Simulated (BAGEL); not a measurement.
# HF/STO-3G (density fitting with qzvpp-jkfit) run of CH3BrMg (MgMeBr)

Aim: the energy change on altering one bond length of CH3BrMg (MgMeBr) at HF/STO-3G (density fitting with qzvpp-jkfit), from 2 runs. 

The results are computed with BAGEL 1.2.2.

7 further runs of the same task are left out: 6 that didn't finish, 1 set aside as unsound or not needed. Runs told in other sessions of the task aren't counted.

## 1. The molecule

CH3BrMg: 6 atoms, total charge 0, spin state singlet. SMILES: `[CH3][Mg][Br]`. The shape comes from GFN2-xTB, which is rough for such elements, and wasn't checked as a minimum.

Bond lengths: Mg1–C2 2.083 Å, Mg1–Br6 2.378 Å, C2–H3 1.086 Å, C2–H4 1.086 Å, C2–H5 1.087 Å. Angles: C2–Mg1–Br6 178.2°, Mg1–C2–H3 111.3°, Mg1–C2–H4 111.1°, Mg1–C2–H5 111.1°, H3–C2–H4 107.7°, H3–C2–H5 107.7°, H4–C2–H5 107.7°.

## 2. The energy at HF/STO-3G (density fitting with qzvpp-jkfit)

Input file hf.json:

```json
{ "bagel" : [

{
  "title" : "molecule",
  "basis" : "sto-3g",
  "df_basis" : "qzvpp-jkfit",
  "angstrom" : true,
  "geometry" : [
    { "atom" : "Mg", "xyz" : [   -0.016510,    0.024850,   -1.188380 ] },
    { "atom" : "C", "xyz" : [    0.002100,    0.001640,    0.894320 ] },
    { "atom" : "H", "xyz" : [   -0.439360,    0.905900,    1.303710 ] },
    { "atom" : "H", "xyz" : [    1.016730,   -0.072330,    1.275460 ] },
    { "atom" : "H", "xyz" : [   -0.559060,   -0.844710,    1.280740 ] },
    { "atom" : "Br", "xyz" : [   -0.003890,   -0.015350,   -3.565850 ] }
  ]
},
{ "title" : "hf" },
{ "title" : "print", "file" : "orbitals.molden", "orbitals" : true }

]}
```

Started as:

```
$ BAGEL_NUM_THREADS=1 BAGEL hf.json > hf.out
```

What it wrote:

```text
* using 1 threads per process

  ===============================================================
  ===============================================================

  *** Geometry ***

  { "atom" : "Mg", "xyz" : [     -0.031199,      0.046960,     -2.245713 ] },
  { "atom" : "C", "xyz" : [      0.003968,      0.003099,      1.690020 ] },
  { "atom" : "H", "xyz" : [     -0.830270,      1.711903,      2.463655 ] },
  { "atom" : "H", "xyz" : [      1.921341,     -0.136684,      2.410270 ] },
  { "atom" : "H", "xyz" : [     -1.056470,     -1.596271,      2.420248 ] },
  { "atom" : "Br", "xyz" : [     -0.007351,     -0.029007,     -6.738480 ] },

  Number of auxiliary basis functions:      507

  Since a DF basis is specified, we compute 2- and 3-index integrals:
    o Being stored without compression. Storage requirement is 0.005 GB

  Number of basis functions:       35
  Number of electrons      :       56

    * METHOD: MOLECULE                             0.16

  *** RHF ***

  === Nuclear Repulsion ===
   164.6801447744

      * DIIS with orbital gradients will be used.

  === RHF iteration (sto-3g) ===
      0      -2780.97717522          0.00897865           0.03
      1      -2781.02443021          0.00210749           0.03
      2      -2781.02740071          0.00056940           0.03
      3      -2781.02767336          0.00009665           0.03
      4      -2781.02768030          0.00001184           0.03
      5      -2781.02768041          0.00000260           0.03
      6      -2781.02768042          0.00000049           0.03
      7      -2781.02768042          0.00000008           0.03
      8      -2781.02768042          0.00000002           0.03
      9      -2781.02768042          0.00000000           0.03
    * SCF iteration converged.

    * Permanent dipole moment:
           (    0.031207,    -0.068015,    -1.023057) a.u.

    * METHOD: HF                                   0.37

    * METHOD: PRINT                                0.00

  ===============================================================
```

Wall time 0.76 s (1 thread of Arm Neoverse V2, shared host); peak memory 0.083 GiB.

## 3. The distorted shape at the same level

Input file input.json:

```json
{ "bagel" : [

{
  "title" : "molecule",
  "basis" : "sto-3g",
  "df_basis" : "qzvpp-jkfit",
  "angstrom" : true,
  "geometry" : [
    { "atom" : "Mg", "xyz" : [      -0.020296,       0.036910,      -0.475135 ] },
    { "atom" : "C", "xyz" : [      -0.001686,       0.013700,       1.607565 ] },
    { "atom" : "H", "xyz" : [      -0.443146,       0.917960,       2.016955 ] },
    { "atom" : "H", "xyz" : [       1.012944,      -0.060270,       1.988705 ] },
    { "atom" : "H", "xyz" : [      -0.562846,      -0.832650,       1.993985 ] },
    { "atom" : "Br", "xyz" : [      -0.003890,      -0.015350,      -3.565850 ] }
  ]
},

{ "title" : "hf" },

{ "title" : "print", "file" : "orbitals.molden", "orbitals" : true }

]}
```

Started as:

```
$ BAGEL_NUM_THREADS=1 BAGEL input.json > input.out
```

What it wrote:

```text
* using 1 threads per process

  ===============================================================
  ===============================================================

  *** Geometry ***

  { "atom" : "Mg", "xyz" : [     -0.038354,      0.069750,     -0.897875 ] },
  { "atom" : "C", "xyz" : [     -0.003186,      0.025889,      3.037858 ] },
  { "atom" : "H", "xyz" : [     -0.837425,      1.734693,      3.811493 ] },
  { "atom" : "H", "xyz" : [      1.914187,     -0.113894,      3.758108 ] },
  { "atom" : "H", "xyz" : [     -1.063625,     -1.573480,      3.768086 ] },
  { "atom" : "Br", "xyz" : [     -0.007351,     -0.029007,     -6.738480 ] },

  Number of auxiliary basis functions:      507

  Since a DF basis is specified, we compute 2- and 3-index integrals:
    o Being stored without compression. Storage requirement is 0.005 GB

  Number of basis functions:       35
  Number of electrons      :       56

    * METHOD: MOLECULE                             0.15

  *** RHF ***

  === Nuclear Repulsion ===
   138.2879983708

      * DIIS with orbital gradients will be used.

  === RHF iteration (sto-3g) ===
      0      -2780.84141530          0.00998552           0.03
      1      -2780.90586922          0.00324031           0.03
      2      -2780.91237918          0.00097245           0.03
      3      -2780.91326202          0.00029370           0.03
      4      -2780.91331827          0.00005493           0.03
      5      -2780.91332053          0.00000643           0.03
      6      -2780.91332056          0.00000081           0.03
      7      -2780.91332056          0.00000012           0.03
      8      -2780.91332056          0.00000003           0.03
      9      -2780.91332056          0.00000000           0.03
    * SCF iteration converged.

    * Permanent dipole moment:
           (    0.036715,    -0.088538,    -2.522328) a.u.

    * METHOD: HF                                   0.37

    * METHOD: PRINT                                0.00

  ===============================================================
```

Wall time 0.74 s (1 thread of Arm Neoverse V2, shared host); peak memory 0.083 GiB.

## 4. Summary of results

At HF/STO-3G (density fitting with qzvpp-jkfit):

| quantity | value |
| --- | --- |
| first shape: total energy | -2781.02768 Eh |
| first shape: dipole moment | 2.61 D |
| first shape: HOMO energy | -6.85 eV |
| first shape: LUMO energy | 8.80 eV |
| first shape: HOMO–LUMO gap | 15.64 eV |
| distorted shape: total energy | -2780.91332 Eh |
| distorted shape: dipole moment | 6.42 D |
| distorted shape: HOMO energy | -4.83 eV |
| distorted shape: LUMO energy | 5.26 eV |
| distorted shape: HOMO–LUMO gap | 10.09 eV |
| energy change with the Mg1–Br6 bond stretched from 2.378 to 3.091 Å | 3.112 eV |

With the Mg1–Br6 bond stretched from 2.378 to 3.091 Å the energy rises by 3.11 eV (300 kJ/mol). The first shape isn't relaxed at this level, so the change isn't measured from a minimum. The minimal basis adds a large error of its own.
